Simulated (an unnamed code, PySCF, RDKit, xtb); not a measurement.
**C5H7NS2: which of the isomers drawn lies lowest?**

Which of a sample of isomers of C5H7NS2 is the most stable in the gas at 298.15 K, and what are its properties? The sample is small against all isomers, and the most stable one of this formula need not be in it.

The funnel: GFN2-xTB relaxations, single points with a density functional, relaxations at B3LYP-D3(BJ)/def2-SVP, harmonic vibrations (at GFN2-xTB), and a last energy at a higher level. All values are calculated.

### Step 1. Possible bonding patterns

Isomers were taken from a list of plausible structures; this is a sample, not all of them. That gives 14 candidates.

| label | SMILES | spin |
| --- | --- | --- |
| c020 | CCSc1cscn1 | singlet |
| c026 | C[C@@H](S)[C@@H]1S[C@@H]1C#N | singlet |
| c325 | SCCc1cncs1 | singlet |
| c326 | CCSc1cncs1 | singlet |
| c341 | NC(=S)[C@]1(S)[C@@H]2C[C@@H]21 | singlet |
| c374 | CSSC1(C#N)CC1 | singlet |
| c410 | CSc1ccc(N)s1 | singlet |
| c413 | CSC(=S)CCC#N | singlet |
| c539 | CSCC#CC(N)=S | singlet |
| c601 | CCc1ncsc1S | singlet |
| c665 | CSS/C=C/CC#N | singlet |
| c724 | CS[C@]1(C#N)CCS1 | singlet |
| c798 | CC1(C#N)SCCS1 | singlet |
| c877 | C=CSCSCC#N | singlet |

Candidates are built by distance geometry, with a force field where one applies, in up to four conformers (letters a to d).

### Step 2. First filter: tight binding

All 35 starts are relaxed the same way. One of them, c877b (taken from a list of plausible isomers, embedded by distance geometry and MMFF94), in full:

Input file start.xyz:

```xyz
15
c877b
C     -0.916853     0.279431     2.687474
C     -0.543373     0.259153     1.391269
C      0.954304     0.660166    -0.905931
C      0.288363     3.311548    -1.646039
C      1.627505     3.512830    -2.254815
N      2.697594     3.673265    -2.697362
S      0.873948     1.100418     0.863644
S     -0.348370     1.643647    -1.835109
H     -0.337446     0.755392     3.433737
H     -1.814803    -0.241424     2.995770
H     -1.156331    -0.270319     0.655663
H      0.780150    -0.351702    -1.044537
H      1.891635     0.925019    -1.300295
H      0.281047     3.638206    -0.622102
H     -0.407671     3.997812    -2.210177
```

The run is started by

```bash
$ xtb start.xyz --gfn 2 --opt
```

The log of the run, shortened:

```text
* xtb version 6.7.1
[...]
          :  # basis functions                  51          :
[...]
          :  # electrons                        44          :
[...]
          :  Hamiltonian                  GFN2-xTB          :
[...]
          :  net charge                          0          :
          :  unpaired electrons                  0          :
[...]
   *** convergence criteria satisfied after 13 iterations ***
[...]
   *** GEOMETRY OPTIMIZATION CONVERGED AFTER 16 ITERATIONS ***
[...]
   *** convergence criteria satisfied after 3 iterations ***
[...]
         ::                     SUMMARY                     ::
         :::::::::::::::::::::::::::::::::::::::::::::::::::::
         :: total energy             -23.595954640992 Eh    ::
         :: gradient norm              0.000889124912 Eh/a0 ::
         :: HOMO-LUMO gap              3.302947566031 eV    ::
         ::.................................................::
         :: SCC energy               -23.931513630291 Eh    ::
         :: -> isotropic ES            0.012159557082 Eh    ::
         :: -> anisotropic ES          0.002414186218 Eh    ::
         :: -> anisotropic XC          0.031211752423 Eh    ::
         :: -> dispersion             -0.012934556050 Eh    ::
         :: repulsion energy           0.335558989299 Eh    ::
         :: add. restraining           0.000000000000 Eh    ::
         :: total charge              -0.000000000000 e     ::
         :::::::::::::::::::::::::::::::::::::::::::::::::::::
[...]
        22        2.0000           -0.3805345             -10.3549 (HOMO)
        23                         -0.2591534              -7.0519 (LUMO)
[...]
          | TOTAL ENERGY              -23.595954640992 Eh   |
          | GRADIENT NORM               0.000889124912 Eh/α |
          | HOMO-LUMO GAP               3.302947566031 eV   |
           -------------------------------------------------
[...]
```

### Step 3. Distinct minima at GFN2-xTB

35 of the 35 relaxations converged; 1 ended on a minimum already found. 34 distinct structures remain, the lowest 22 here:

| label | start | SMILES after | spin | energy (kcal/mol) |
| --- | --- | --- | --- | --- |
| c601a | drawn | CCc1ncsc1S | singlet | 0.0 |
| c601c | drawn | CCc1ncsc1S | singlet | 0.4 |
| c601b | drawn | CCc1ncsc1S | singlet | 0.8 |
| c325a | drawn | SCCc1cncs1 | singlet | 3.2 |
| c020a | drawn | CCSc1cscn1 | singlet | 3.7 |
| c325b | drawn | SCCc1cncs1 | singlet | 4.1 |
| c325c | drawn | SCCc1cncs1 | singlet | 5.0 |
| c325d | drawn | SCCc1cncs1 | singlet | 5.0 |
| c326b | drawn | CCSc1cncs1 | singlet | 6.1 |
| c326a | drawn | CCSc1cncs1 | singlet | 6.6 |
| c410a | drawn | CSc1ccc(N)s1 | singlet | 15.6 |
| c798a | drawn | CC1(C#N)SCCS1 | singlet | 24.3 |
| c374a | drawn | CSSC1(C#N)CC1 | singlet | 27.7 |
| c374b | drawn | CSSC1(C#N)CC1 | singlet | 29.8 |
| c665d | drawn | CSS/C=C/CC#N | singlet | 30.6 |
| c413a | drawn | CSC(=S)CCC#N | singlet | 31.4 |
| c413c | drawn | CSC(=S)CCC#N | singlet | 32.0 |
| c413d | drawn | CSC(=S)CCC#N | singlet | 32.1 |
| c665a | drawn | CSS/C=C/CC#N | singlet | 32.3 |
| c665c | drawn | CSS/C=C/CC#N | singlet | 32.4 |
| c665b | drawn | CSS/C=C/CC#N | singlet | 32.6 |
| c026a | drawn | C[C@@H](S)[C@@H]1S[C@@H]1C#N | singlet | 34.4 |

### Step 4. Screening with a density functional

A choice of the minima (the low ones first, few conformers of a pattern, up to a cap) and the lowest that fell apart get a single point at r2SCAN-D4/def2-SVP on the tight-binding geometry, and one at HF/STO-3G for comparison. The lowest singlets are also tried as triplets at the same geometry (label ending in t). Within 30 kcal/mol but not screened, among others: c601b, c325c, c325d. The first, c601a:

Input file input.yaml:

```yaml
crystal:
  periodic: [false, false, false]
  atoms:
    - {symbol: C, position_ang: [1.893854, -0.412791, 2.009688]}
    - {symbol: C, position_ang: [0.786259, -0.959561, 1.107250]}
    - {symbol: C, position_ang: [-0.100179, 0.140901, 0.628957]}
    - {symbol: C, position_ang: [-1.833891, 1.478396, 0.800409]}
    - {symbol: C, position_ang: [0.110861, 0.899115, -0.493277]}
    - {symbol: N, position_ang: [-1.203494, 0.500307, 1.328968]}
    - {symbol: S, position_ang: [-1.129560, 2.103082, -0.663335]}
    - {symbol: S, position_ang: [1.438426, 0.724088, -1.626322]}
    - {symbol: H, position_ang: [1.461564, 0.108502, 2.860141]}
    - {symbol: H, position_ang: [2.523268, 0.281811, 1.457951]}
    - {symbol: H, position_ang: [2.513967, -1.226616, 2.376119]}
    - {symbol: H, position_ang: [1.230362, -1.462774, 0.245546]}
    - {symbol: H, position_ang: [0.177704, -1.673026, 1.663359]}
    - {symbol: H, position_ang: [-2.731694, 1.906925, 1.196906]}
    - {symbol: H, position_ang: [0.992998, 1.633000, -2.491283]}
basis:
  gaussian:
    orbitals: def2-SVP
magnetization:
  spin_polarized: false
  initial_magnetization: 0
hamiltonian:
  xc: {name: r2SCAN}
  dispersion: d4
scf:
  lower_state_search: off
```

The run is started by

```bash
$ dft run input.yaml --threads 4 --pin off --max-ram 7830MiB --events-out events.jsonl --progress --plain --runs-dir runs
```

The log of the run, shortened:

```text
Warning: RAYON_NUM_THREADS=4 ignored (pool sized by the plan → 4); use --threads N
Functional definition: r2SCAN
  name "r2SCAN"
[...]
1778 factors; their error is unknown
[...]
mean field -28442.48102590 eV, -1045.2418986957 hartree, gradient 3.5e-6 eV, S^2 0.000000; 0 other end points of the search recorded, 0 dependent functions left out
reference -28442.48103648 eV, -1045.2418990845 hartree; 38, 38 occupied and 117, 117 virtual orbitals, 1778 factors
Total energy: -28442.61124645 eV, -1045.2466842126 hartree
Checks for a lower state left out: stability, starts, cluster_reference, orbital_swaps, neighbouring_geometries, increment
```

Run time: 2.5 s. Hardware: 4 threads of Arm Neoverse V1, shared host; peak memory 0.23 GiB.

Relative energies in kcal/mol, each column from its lowest structure that stays in one piece:

| label | SMILES | spin | GFN2-xTB | HF/STO-3G | r2SCAN-D4/def2-SVP |
| --- | --- | --- | --- | --- | --- |
| c601a | CCc1ncsc1S | singlet | 0.0 | 13.9 | 0.0 |
| c601c | CCc1ncsc1S | singlet | 0.4 | 14.2 | 0.3 |
| c325a | SCCc1cncs1 | singlet | 3.2 | 21.6 | 1.1 |
| c020a | CCSc1cscn1 | singlet | 3.7 | 12.8 | 1.9 |
| c325b | SCCc1cncs1 | singlet | 4.1 | 22.0 | 2.0 |
| c326b | CCSc1cncs1 | singlet | 6.1 | 14.8 | 3.9 |
| c326a | CCSc1cncs1 | singlet | 6.6 | 14.6 | 4.7 |
| c410a | CSc1ccc(N)s1 | singlet | 15.6 | 25.9 | 5.4 |
| c798a | CC1(C#N)SCCS1 | singlet | 24.3 | 0.0 | 12.5 |
| c374a | CSSC1(C#N)CC1 | singlet | 27.7 | 36.5 | 29.2 |
| c374b | CSSC1(C#N)CC1 | singlet | 29.8 | 37.2 | 31.2 |
| c601at | CCc1ncsc1S | triplet | – | – | 75.9 |
| c325at | SCCc1cncs1 | triplet | – | – | 86.8 |

### Step 5. Refinement at B3LYP-D3(BJ)/def2-SVP

6 candidates are relaxed at B3LYP-D3(BJ)/def2-SVP (chosen among the lowest in one piece, one conformer a pattern). The first, c601a:

input.yaml: that of step 4 with these lines changed.

```diff
@@ -8,3 +8,3 @@
     - {symbol: C, position_ang: [0.110861, 0.899115, -0.493277]}
-    - {symbol: N, position_ang: [-1.203494, 0.500307, 1.328968]}
+    - {symbol: "N", position_ang: [-1.203494, 0.500307, 1.328968]}
     - {symbol: S, position_ang: [-1.129560, 2.103082, -0.663335]}
@@ -19,11 +19,5 @@
 basis:
-  gaussian:
-    orbitals: def2-SVP
-magnetization:
-  spin_polarized: false
-  initial_magnetization: 0
-hamiltonian:
-  xc: {name: r2SCAN}
-  dispersion: d4
-scf:
-  lower_state_search: off
+  gaussian: {orbitals: def2-SVP}
+hamiltonian: {xc: {name: B3LYP}, dispersion: d3bj}
+scf: {lower_state_search: off}
+relax: {f_tol: 0.006}
```

The run is started by

```bash
$ dft run input.yaml --threads 4 --pin off --max-ram 7830MiB --events-out events.jsonl --progress --plain --runs-dir runs
```

The log of the run:

```text
Warning: RAYON_NUM_THREADS=4 ignored (pool sized by the plan → 4); use --threads N
The last accepted step is kept in runs//last_step.txt (removed where the run ends without a failure and the disk answers)
Functional definition: B3LYP
  name "B3LYP"
  parameter a0 = 0.2
  parameter ax = 0.72
  parameter ac = 0.81
  exchange = (1 - a0 - ax)*slater_x + ax*b88_x + a0*exact_x
  correlation = (1 - ac)*vwn_rpa_c + ac*lyp_c
these checks for a lower state are left out or cut short: stability, starts, cluster_reference, orbital_swaps, neighbouring_geometries, increment
1733 factors; integrals over basis functions are off by at most 2.4e-4 eV
mean field evaluation 1: about -28434.7424 eV, gradient 7.3e1 eV
mean field evaluation 2: about -28358.3297 eV, gradient 1.7e2 eV
mean field evaluation 4: about -28448.1566 eV, gradient 1.3e1 eV
mean field evaluation 8: about -28448.5186 eV, gradient 6.3e-1 eV
mean field evaluation 16: about -28448.5790 eV, gradient 4.1e-4 eV
mean field -28448.57900242 eV, -1045.4659951993 hartree, gradient 6.4e-6 eV, S^2 0.000000; 0 other end points of the search recorded, 0 dependent functions left out
the calculation of the forces begins
reference -28448.57926911 eV, -1045.4660050001 hartree; 38, 38 occupied and 117, 117 virtual orbitals, 1733 factors
relax step   1: F+E_penalty+E_count = -28449.42488813 eV  Δ(F+E_penalty+E_count) = +0.000e0 eV  max|allowed force component| = 1.037e0 eV/Å  Δτ_max = 0.0000 Å  (18 SCF iters, accepted)
these checks for a lower state are left out or cut short: stability, starts, cluster_reference, orbital_swaps, neighbouring_geometries, increment
1733 factors; integrals over basis functions are off by at most 2.6e-4 eV
mean field -28448.65414694 eV, -1045.4687567098 hartree, gradient 1.3e-6 eV, S^2 0.000000; 0 other end points of the search recorded, 0 dependent functions left out
the calculation of the forces begins
reference -28448.65441582 eV, -1045.4687665907 hartree; 38, 38 occupied and 117, 117 virtual orbitals, 1733 factors
relax step   2: F+E_penalty+E_count = -28449.49472845 eV  Δ(F+E_penalty+E_count) = -6.984e-2 eV  max|allowed force component| = 3.699e-1 eV/Å  Δτ_max = 0.0689 Å  (22 SCF iters, accepted)
these checks for a lower state are left out or cut short: stability, starts, cluster_reference, orbital_swaps, neighbouring_geometries, increment
1733 factors; integrals over basis functions are off by at most 2.7e-4 eV
mean field evaluation 32: about -28448.6661 eV, gradient 1.5e-4 eV
mean field -28448.66606421 eV, -1045.4691946614 hartree, gradient 1.8e-6 eV, S^2 0.000000; 0 other end points of the search recorded, 0 dependent functions left out
the calculation of the forces begins
reference -28448.66633335 eV, -1045.4692045519 hartree; 38, 38 occupied and 117, 117 virtual orbitals, 1733 factors
relax step   3: F+E_penalty+E_count = -28449.50503594 eV  Δ(F+E_penalty+E_count) = -1.031e-2 eV  max|allowed force component| = 1.484e-1 eV/Å  Δτ_max = 0.0918 Å  (22 SCF iters, accepted)
[... from here on, the SCF cycles and remarks between the steps are left out ...]
relax step   4: F+E_penalty+E_count = -28449.50941219 eV  Δ(F+E_penalty+E_count) = -4.376e-3 eV  max|allowed force component| = 3.154e-1 eV/Å  Δτ_max = 0.1068 Å  (20 SCF iters, accepted)
relax step   5: F+E_penalty+E_count = -28449.51560900 eV  Δ(F+E_penalty+E_count) = -6.197e-3 eV  max|allowed force component| = 5.673e-1 eV/Å  Δτ_max = 0.1298 Å  (21 SCF iters, accepted)
relax step   6: F+E_penalty+E_count = -28449.53743524 eV  Δ(F+E_penalty+E_count) = -2.183e-2 eV  max|allowed force component| = 3.106e-1 eV/Å  Δτ_max = 0.2000 Å  (21 SCF iters, accepted)
relax step   7: F+E_penalty+E_count = -28449.43798082 eV  Δ(F+E_penalty+E_count) = +9.945e-2 eV  max|allowed force component| = 1.452e0 eV/Å  Δτ_max = 0.1999 Å  (21 SCF iters, rejected (line search))
relax step   8: F+E_penalty+E_count = -28449.55456824 eV  Δ(F+E_penalty+E_count) = -1.713e-2 eV  max|allowed force component| = 1.042e-1 eV/Å  Δτ_max = 0.0976 Å  (21 SCF iters, accepted)
relax step   9: F+E_penalty+E_count = -28449.56122042 eV  Δ(F+E_penalty+E_count) = -6.652e-3 eV  max|allowed force component| = 1.233e-1 eV/Å  Δτ_max = 0.1000 Å  (21 SCF iters, accepted)
relax step  10: F+E_penalty+E_count = -28449.56559823 eV  Δ(F+E_penalty+E_count) = -4.378e-3 eV  max|allowed force component| = 3.372e-1 eV/Å  Δτ_max = 0.1456 Å  (20 SCF iters, accepted)
relax step  11: F+E_penalty+E_count = -28449.56846337 eV  Δ(F+E_penalty+E_count) = -2.865e-3 eV  max|allowed force component| = 2.230e-1 eV/Å  Δτ_max = 0.0631 Å  (21 SCF iters, accepted)
relax step  12: F+E_penalty+E_count = -28449.57314581 eV  Δ(F+E_penalty+E_count) = -4.682e-3 eV  max|allowed force component| = 8.430e-2 eV/Å  Δτ_max = 0.0589 Å  (21 SCF iters, accepted)
relax step  13: F+E_penalty+E_count = -28449.57456310 eV  Δ(F+E_penalty+E_count) = -1.417e-3 eV  max|allowed force component| = 3.090e-2 eV/Å  Δτ_max = 0.0415 Å  (22 SCF iters, accepted)
relax step  14: F+E_penalty+E_count = -28449.57576953 eV  Δ(F+E_penalty+E_count) = -1.206e-3 eV  max|allowed force component| = 9.915e-2 eV/Å  Δτ_max = 0.1040 Å  (21 SCF iters, accepted)
relax step  15: F+E_penalty+E_count = -28449.57674110 eV  Δ(F+E_penalty+E_count) = -9.716e-4 eV  max|allowed force component| = 3.833e-2 eV/Å  Δτ_max = 0.0054 Å  (16 SCF iters, accepted)
relax step  16: F+E_penalty+E_count = -28449.57758222 eV  Δ(F+E_penalty+E_count) = -8.411e-4 eV  max|allowed force component| = 2.048e-2 eV/Å  Δτ_max = 0.0398 Å  (22 SCF iters, accepted)
relax step  17: F+E_penalty+E_count = -28449.57818118 eV  Δ(F+E_penalty+E_count) = -5.990e-4 eV  max|allowed force component| = 3.512e-2 eV/Å  Δτ_max = 0.0586 Å  (21 SCF iters, accepted)
relax step  18: F+E_penalty+E_count = -28449.57612219 eV  Δ(F+E_penalty+E_count) = +2.059e-3 eV  max|allowed force component| = 1.119e-1 eV/Å  Δτ_max = 0.0783 Å  (21 SCF iters, rejected (line search))
relax step  19: F+E_penalty+E_count = -28449.57854459 eV  Δ(F+E_penalty+E_count) = -3.634e-4 eV  max|allowed force component| = 2.850e-2 eV/Å  Δτ_max = 0.0381 Å  (22 SCF iters, accepted)
relax step  20: F+E_penalty+E_count = -28449.57860042 eV  Δ(F+E_penalty+E_count) = -5.583e-5 eV  max|allowed force component| = 2.753e-2 eV/Å  Δτ_max = 0.0353 Å  (21 SCF iters, accepted)
relax step  21: F+E_penalty+E_count = -28449.57871720 eV  Δ(F+E_penalty+E_count) = -1.168e-4 eV  max|allowed force component| = 1.604e-2 eV/Å  Δτ_max = 0.0027 Å  (15 SCF iters, accepted)
relax step  22: F+E_penalty+E_count = -28449.57871652 eV  Δ(F+E_penalty+E_count) = +6.767e-7 eV  max|allowed force component| = 3.129e-2 eV/Å  Δτ_max = 0.0027 Å  (15 SCF iters, rejected (line search))
these checks for a lower state are left out or cut short: stability, starts, cluster_reference, orbital_swaps, neighbouring_geometries, increment
1733 factors; integrals over basis functions are off by at most 5.3e-4 eV
mean field -28448.75123827 eV, -1045.4723247504 hartree, gradient 2.0e-6 eV, S^2 0.000000; 0 other end points of the search recorded, 0 dependent functions left out
the calculation of the forces begins
reference -28448.75150863 eV, -1045.4723346858 hartree; 38, 38 occupied and 117, 117 virtual orbitals, 1733 factors
relax step  23: F+E_penalty+E_count = -28449.57874643 eV  Δ(F+E_penalty+E_count) = -2.923e-5 eV  max|allowed force component| = 4.298e-3 eV/Å  Δτ_max = 0.0013 Å  (14 SCF iters, accepted)
Total energy: -28449.57901679 eV, -1045.5027450497 hartree
Atom 0 at     1.765220    -0.487891     2.183218 Å, force    -0.002925     0.000806    -0.003082 eV/Å
Atom 1 at     0.953256    -0.819750     0.925347 Å, force     0.003191    -0.001293     0.003451 eV/Å
Atom 2 at     0.011531     0.285395     0.549096 Å, force    -0.001201    -0.000998     0.003336 eV/Å
Atom 3 at    -1.753507     1.571466     0.933023 Å, force     0.001529     0.000206    -0.001730 eV/Å
Atom 4 at     0.103598     1.094930    -0.568157 Å, force     0.000553    -0.000824    -0.000630 eV/Å
Atom 5 at    -1.045577     0.577312     1.380767 Å, force    -0.001163     0.003665    -0.004298 eV/Å
Atom 6 at    -1.192740     2.271344    -0.554307 Å, force    -0.001774    -0.000227     0.002444 eV/Å
Atom 7 at     1.366433     1.104395    -1.802123 Å, force    -0.000997    -0.000689    -0.002117 eV/Å
Atom 8 at     1.093288    -0.256370     3.023683 Å, force     0.001237    -0.000176    -0.001362 eV/Å
Atom 9 at     2.411357     0.388116     2.013944 Å, force    -0.001040    -0.001725     0.000691 eV/Å
Atom 10 at     2.405763    -1.335110     2.473657 Å, force     0.000114     0.000139     0.000234 eV/Å
Atom 11 at     1.622088    -1.025157     0.077014 Å, force    -0.001091     0.000318     0.001042 eV/Å
Atom 12 at     0.354256    -1.728538     1.105096 Å, force     0.000952     0.001791    -0.000885 eV/Å
Atom 13 at    -2.646526     1.958079     1.430798 Å, force     0.001470    -0.001796     0.001086 eV/Å
Atom 14 at     0.682004     0.443136    -2.769977 Å, force     0.001144     0.000803     0.001818 eV/Å
Dipole moment:    -0.107953    -0.011848    -0.196109 e Å
Checks for a lower state left out: stability, starts, cluster_reference, orbital_swaps, neighbouring_geometries, increment
```

Wall time 67 s (4 threads of Arm Neoverse V1, shared host); peak memory 0.44 GiB.

Energy change by step (eV): 0.0000, -0.0698, -0.0801, -0.0845, -0.0907, -0.1125, -0.0131, -0.1297, -0.1363, -0.1407, -0.1436, -0.1483, -0.1497, -0.1509, -0.1519, -0.1527, -0.1533, -0.1512, -0.1537, -0.1537, -0.1538, -0.1538, -0.1539.

After the run. Bond lengths: C1–C2 1.534 Å, C2–C3 1.500 Å, C3–C5 1.383 Å, C3–N6 1.376 Å, C4–N6 1.300 Å, C4–S7 1.737 Å, C5–S7 1.751 Å, C5–S8 1.766 Å, C1–H9 1.101 Å, C1–H10 1.102 Å, C1–H11 1.101 Å, C2–H12 1.100 Å, C2–H13 1.103 Å, C4–H14 1.093 Å, S8–H15 1.357 Å. Some angles: C1–C2–C3 112.3°, C2–C3–C5 126.3°, C2–C3–N6 119.1°, C5–C3–N6 114.5°, C3–C5–S7 109.7°, C3–C5–S8 128.0°, S7–C5–S8 122.1°, C3–N6–C4 111.9°, N6–C4–S7 115.3°, C4–S7–C5 88.6°.

(Continued in part 2 of 3.)
